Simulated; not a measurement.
# Si2B3: one candidate structure

Aim: relax Si2B3 from this start, Th3Ga2 type (P4/mbm, No. 127), and see where it ends.

Computed with an electronic-structure code (DFT PBE, scalar-relativistic, plane waves, PAW, unless a step's input says otherwise).

### Step 1. Starting point

It takes space group P4/mbm (No. 127, tetragonal). The conventional cell has a = 5.843 Å, b = 5.843 Å, c = 3.085 Å, α = 90.00°, β = 90.00°, γ = 90.00°. Around Si (site symmetry m2m) lie 1 Si at 1.94 Å. B (site symmetry 4/m) has 4 Si at 2.34 Å and 8 B at 2.65 Å as nearest neighbours. Around B (site symmetry m2m) lie 6 Si at 2.30 to 2.34 Å.

Structure file:

```
Si B
1.0
     5.84349    0.00000    0.00000
     0.00000    5.84349    0.00000
     0.00000    0.00000    3.08536
Si B
4 6
Direct
  0.38270 0.88270 0.00000
  0.11730 0.38270 0.00000
  0.61730 0.11730 0.00000
  0.88270 0.61730 0.00000
  0.00000 0.00000 0.00000
  0.50000 0.50000 0.00000
  0.17680 0.67680 0.50000
  0.32320 0.17680 0.50000
  0.82320 0.32320 0.50000
  0.67680 0.82320 0.50000
```

### Step 2. Probe: one point at the start

File input.yaml:

```yaml
crystal:
  lattice:
    - [5.8434909518, 0.0, 0.0]
    - [0.0, 5.8434909518, 0.0]
    - [0.0, 0.0, 3.0853632225]
  atoms:
    - { symbol: Si, position: [0.3827, 0.8827, 0.0] }
    - { symbol: Si, position: [0.1173, 0.3827, 0.0] }
    - { symbol: Si, position: [0.6173, 0.1173, 0.0] }
    - { symbol: Si, position: [0.8827, 0.6173, 0.0] }
    - { symbol: B, position: [0.0, 0.0, 0.0] }
    - { symbol: B, position: [0.5, 0.5, 0.0] }
    - { symbol: B, position: [0.1768, 0.6768, 0.5] }
    - { symbol: B, position: [0.3232, 0.1768, 0.5] }
    - { symbol: B, position: [0.8232, 0.3232, 0.5] }
    - { symbol: B, position: [0.6768, 0.8232, 0.5] }
basis:
  ecutwfc: 420
kpoints:
  mp_grid: { grid: [4, 4, 6] }
hamiltonian:
  xc: pbe
scf:
  occupations: { method: gaussian, width: 0.1 }
  lower_state_search: "off"
output:
  forces: true
  stress: true
  eigenvalues: true
```

Command:

```console
$ dft run input.yaml --threads 1 --pin off --max-ram 2560MiB --backend cpu --events-out ev --progress --plain --runs-dir out
```

What it wrote, shortened:

```text
Warning: RAYON_NUM_THREADS=1 ignored (pool sized by the plan → 1); use --threads N
[...]
Pseudopotentials: kind: paw
Pseudopotential: Si, paw, valence charge 4, recommended cutoff 420 eV (normal), Si.paw
Pseudopotential: B, paw, valence charge 3, recommended cutoff 420 eV (normal), B.paw
Functional definition: PBE
[...]
Crystal: 10 atoms, lattice volume = 105.354 Å³
Basis set: ecut = 420 eV, 2047 PW (Γ), exchange–correlation on 80×80×48 points (8 copies of the dense FFT grid, shifted against one another)
Bands: 27, of which v1, the nominal top of the filled ones, is band 17 counted from 1 (16 counted from 0)
Symmetry: 16 space group operations
Space group: P4/mbm (ITA 127), of the structure as read, at distance tolerance 4.7e-5 Å
[...]
Fermi energy:    9.873821 eV
[...]
--- Forces (eV/Å), atoms counted from 1 ---
  atom   1  Si    -6.04695613    -6.04695613     0.00000000
  atom   2  Si     6.04695613    -6.04695613    -0.00000000
  atom   3  Si     6.04695613     6.04695613    -0.00000000
  atom   4  Si    -6.04695613     6.04695613     0.00000000
  atom   5  B     -0.00000000     0.00000000     0.00000000
  atom   6  B      0.00000000     0.00000000     0.00000000
  atom   7  B      0.45908401     0.45908401    -0.00000000
  atom   8  B     -0.45908401     0.45908401     0.00000000
[...]
--- Stress (GPa, compression-positive) ---
        8.174373      -0.000000       0.000000
       -0.000000       8.174373       0.000000
        0.000000       0.000000     -14.771158
  P = ⅓ Tr σ = 0.5259 GPa (5.259 kbar)
--- Band table (eV; the first three rows and the last of 24) ---
[... band rows left out ...]
[...]
```

Run time: 8.2 s. Hardware: 1 thread of Intel Xeon Platinum 8259CL at 2.50GHz (Skylake/Cascade Lake), shared host; peak memory 0.42 GiB.

From the probe: pressure 0.5 GPa, largest force 8.55 eV/Å, gap on this mesh none (metal). Stress or forces are large, so a loose relaxation on a coarse mesh comes first.

[end of part 1 of 3]
